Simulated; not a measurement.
# TaN-HfN mixtures: scan of ordered alloys across composition, by script

The task is a scan of ordered alloys across composition, for TaN-HfN mixtures.

Computed with the Python package of the program. Level of theory: DFT PBE, plane waves, PAW.

## 1. The structure

TaN Fm-3m: The structure is cubic, space group Fm-3m (No. 225). The conventional cell has a = 4.360 Å, b = 4.360 Å, c = 4.360 Å, α = 90.00°, β = 90.00°, γ = 90.00°. Around Ta (site symmetry m-3m) lie 6 N at 2.18 Å. Around N (site symmetry m-3m) lie 6 Ta at 2.18 Å.

HfTa3N4 Pm-3m: The structure is cubic, space group Pm-3m (No. 221). Conventional cell: a = 4.397 Å, b = 4.397 Å, c = 4.397 Å, α = 90.00°, β = 90.00°, γ = 90.00°. Hf (site symmetry m-3m) has 6 N at 2.20 Å as nearest neighbours. Ta (site symmetry 4/mmm) is surrounded by 6 N at 2.20 Å. N (site symmetry m-3m) is surrounded by 6 Ta at 2.20 Å. Only part of the 4 independent sites is listed.

HfTaN2 P4/mmm: It takes space group P4/mmm (No. 123, tetragonal). Conventional cell: a = 3.136 Å, b = 3.136 Å, c = 4.435 Å, α = 90.00°, β = 90.00°, γ = 90.00°. Hf (site symmetry 4/mmm) has 6 N at 2.22 Å as nearest neighbours. Around Ta (site symmetry 4/mmm) lie 6 N at 2.22 Å. N (site symmetry 4/mmm) has 2 Hf at 2.22 Å and 4 Ta at 2.22 Å as nearest neighbours. Only part of the 4 independent sites is listed.

Hf3TaN4 Pm-3m: It takes space group Pm-3m (No. 221, cubic). Conventional cell: a = 4.473 Å, b = 4.473 Å, c = 4.473 Å, α = 90.00°, β = 90.00°, γ = 90.00°. Hf (site symmetry 4/mmm) has 6 N at 2.24 Å as nearest neighbours. Ta (site symmetry m-3m) has 6 N at 2.24 Å as nearest neighbours. N (site symmetry 4/mmm) has 4 Hf at 2.24 Å and 2 Ta at 2.24 Å as nearest neighbours. Only part of the 4 independent sites is listed.

HfN Fm-3m: Symmetry: Fm-3m, No. 225, cubic system. The conventional cell has a = 4.510 Å, b = 4.510 Å, c = 4.510 Å, α = 90.00°, β = 90.00°, γ = 90.00°. Around Hf (site symmetry m-3m) lie 6 N at 2.25 Å. N (site symmetry m-3m) has 6 Hf at 2.25 Å as nearest neighbours.

The script holds or builds the structure itself.

## 2. Script

Contents of alloy_tan.py:

```python
# -*- coding: utf-8 -*-
"""Mixing of Ta and Hf on the rocksalt lattice, after relaxing atoms and volume at fixed cell shape."""

from collections import Counter
import warnings

import dft
import numpy as np


def rocksalt(a_site, b_site, a):
    return (
        dft.Lattice.fcc(a)
        .space_group(225)
        .atom(a_site, (0, 0, 0))
        .atom(b_site, (0.5, 0.5, 0.5))
        .primitive()
    )

A_FIRST, A_LAST = 4.36, 4.51


def run_phase(name, crystal):
    calc = (
        crystal.calculation()
        .basis(16 * dft.Ha)
        .functional("PBE")
        .kpoints(spacing=0.33)
        .occupations("gaussian", width=0.05)
        .band_table()
    )
    calc = calc.relax(force_tolerance=0.01, max_steps=40, fix_cell=["shape"])
    return calc.run(threads=1)


def volume_per_atom(outcome):
    return abs(np.linalg.det(outcome.lattice.cell_ang)) / len(outcome.lattice.sites)


def counts(outcome):
    return Counter(site.symbol for site in outcome.lattice.sites)

warnings.simplefilter("ignore")

# ordered cells: the first k mixed sites take the second element
phases = {}
for k in range(4 + 1):
    a = A_FIRST + (A_LAST - A_FIRST) * k / 4
    cell = rocksalt("Ta", "N", a).conventional().resolved()
    sites = [site.position for site in cell.sites if site.symbol == "Ta"]
    for position in sites[:k]:
        cell = cell.substitution("Hf", at=position, replaces="Ta")
    phases[f"Ta{4 - k}Hf{k}"] = cell.resolved()

done = {}
for name, crystal in phases.items():
    done[name] = run_phase(name, crystal)
    print(f"{name}: {done[name].report['energy_sigma0_ev']:.4f} eV, {len(done[name].lattice.sites)} atoms")

# mixing quantities against the straight line between the end members, both on this lattice
x = {name: counts(o)["Hf"] / (counts(o)["Ta"] + counts(o)["Hf"]) for name, o in done.items()}
first, last = min(x, key=x.get), max(x, key=x.get)
energy = {name: o.report["energy_sigma0_ev"] / len(o.lattice.sites) for name, o in done.items()}
volume = {name: volume_per_atom(o) for name, o in done.items()}
rows = []
for name in sorted(done, key=x.get):
    line = lambda table: (1 - x[name]) * table[first] + x[name] * table[last]
    rows.append((name, x[name], 1000 * (energy[name] - line(energy)), volume[name], 100 * (volume[name] / line(volume) - 1)))
print("| cell | x(Hf) | E_mix (meV/atom) | V (A^3/atom) | excess V (%) |")
print("| --- | --- | --- | --- | --- |")
for row in rows:
    print(f"| {row[0]} | {row[1]:.3f} | {row[2]:+.1f} | {row[3]:.3f} | {row[4]:+.2f} |")
```

## 3. Running it

Launch:

```
> python alloy_tan.py
```

Log:

```text
Ta4Hf0: -41271.8204 eV, 8 atoms
Ta3Hf1: -47062.5201 eV, 8 atoms
Ta2Hf2: -52853.0749 eV, 8 atoms
Ta1Hf3: -58643.7166 eV, 8 atoms
Ta0Hf4: -64434.6521 eV, 8 atoms
| cell | x(Hf) | E_mix (meV/atom) | V (A^3/atom) | excess V (%) |
| --- | --- | --- | --- | --- |
| Ta4Hf0 | 0.000 | +0.0 | 10.756 | +0.00 |
| Ta3Hf1 | 0.250 | +1.0 | 10.986 | -0.19 |
| Ta2Hf2 | 0.500 | +20.2 | 11.245 | -0.12 |
| Ta1Hf3 | 0.750 | +28.4 | 11.508 | -0.02 |
| Ta0Hf4 | 1.000 | +0.0 | 11.761 | +0.00 |
```

Run time: 2.8 min. Hardware: 1 thread of Arm Neoverse V1, shared host; peak memory 0.53 GiB.

A comment line of the script is reworded here; the code is as run.

## 4. Run by run

From the records of these 5 runs:

```csv
run,system,space group at the end,energy (eV/atom),final volume (Å³/atom),SCF cycles in all,CPU time (s)
1,TaN (8 atoms),Fm-3m,-5158.9776,10.76,45,19
2,HfTa3N4 (8 atoms),Pm-3m,-5882.8150,10.99,45,25
3,HfTaN2 (8 atoms),P4/mmm,-6606.6344,11.25,47,49
4,Hf3TaN4 (8 atoms),Pm-3m,-7330.4646,11.51,44,33
5,HfN (8 atoms),Fm-3m,-8054.3315,11.76,41,40
```

Energies are extrapolated to zero smearing width, as in the script. Totals carry meaning only in balanced differences at one level of theory.

## 5. Path of the relaxation of run 1

Step by step:

```
step  E - E(step 1) (eV/cell)  largest force component (eV/Å)  pressure (GPa)  volume (Å³)
   1                   0.0000                          0.0000           13.51        82.88
   2                  -0.1012                          0.0000           -4.74        87.27
   3                  -0.1220                          0.0000           -0.29        86.09
   4                  -0.1222                          0.0000            0.00        86.01
   5                  -0.1296                          0.0000            0.15        86.01
   6                  -0.1295                          0.0000            0.00        86.05
   7                  -0.1295                          0.0000            0.00        86.05
```

Step 1 is the start. Steps 5, 7 each repeat the geometry before them on a plane-wave basis chosen anew, so the energy can jump there without any move.

|  | before | after | change |
| --- | --- | --- | --- |
| a (Å) | 4.360 | 4.415 | +1.3 % |
| b (Å) | 4.360 | 4.415 | +1.3 % |
| c (Å) | 4.360 | 4.415 | +1.3 % |
| volume (Å³/atom) | 10.36 | 10.76 | +3.8 % |
| shortest distance (Å) | 2.180 | 2.207 | +1.3 % |
| space group (0.01 Å) | Fm-3m | Fm-3m | same |

Forces and stress were held to the start's 192 operations: a distortion of lower symmetry was not tested.

## 6. Path of the relaxation of run 4

Relaxation path:

| step | E - E(step 1) (eV/cell) | largest force component (eV/Å) | pressure (GPa) | volume (Å³) |
| --- | --- | --- | --- | --- |
| 1 | 0.0000 | 0.0000 | 8.43 | 89.46 |
| 2 | -0.0434 | 0.0000 | -3.83 | 93.34 |
| 3 | -0.0613 | 0.0000 | -0.18 | 92.10 |
| 4 | -0.0615 | 0.0000 | 0.00 | 92.04 |
| 5 | -0.0669 | 0.0000 | 0.08 | 92.04 |
| 6 | -0.0669 | 0.0000 | 0.00 | 92.06 |
| 7 | -0.0669 | 0.0000 | 0.00 | 92.06 |

Step 1 is the start. Steps 5, 7 each repeat the geometry before them on a plane-wave basis chosen anew, so the energy can jump there without any move.

|  | before | after | change |
| --- | --- | --- | --- |
| a (Å) | 4.473 | 4.515 | +1.0 % |
| b (Å) | 4.473 | 4.515 | +1.0 % |
| c (Å) | 4.473 | 4.515 | +1.0 % |
| volume (Å³/atom) | 11.18 | 11.51 | +2.9 % |
| shortest distance (Å) | 2.236 | 2.258 | +1.0 % |
| space group (0.01 Å) | Pm-3m | Pm-3m | same |

The run keeps the 48 symmetry operations of the start, so it could not have lowered the symmetry.

## 7. Results

| quantity | value |
| --- | --- |
| runs compared | 5 |
| TaN (run 1): relaxed volume, space group | 10.76 Å³/atom, Fm-3m |
| HfTa3N4 (run 2): relaxed volume, space group | 10.99 Å³/atom, Pm-3m |
| HfTaN2 (run 3): relaxed volume, space group | 11.25 Å³/atom, P4/mmm |
| Hf3TaN4 (run 4): relaxed volume, space group | 11.51 Å³/atom, Pm-3m |
| HfN (run 5): relaxed volume, space group | 11.76 Å³/atom, Fm-3m |

In words: By relaxed volume an atom the order is TaN (run 1) < HfTa3N4 (run 2) < HfTaN2 (run 3) < Hf3TaN4 (run 4) < HfN (run 5). In run 1, the volume grew by 3.8 % over 4 moves, and the space group stayed Fm-3m. In run 4, over 4 moves the cell grew by 2.9 % in volume, and the space group stayed Pm-3m. Caveats:
- The run is spin-unpolarised.
- Atoms and volume are relaxed with the cell's shape held, which in cells of lower than cubic symmetry can hide stresses and shift volumes.
- Spin-orbit coupling, which matters for elements this heavy, is left out.
- These are small ordered cells, with both end members on the same lattice, which need not be their own; they aren't random solutions. Differences under about 40 meV an atom lie within the error of mesh and functional.
- The cells are prototypes set up for this calculation and needn't exist.
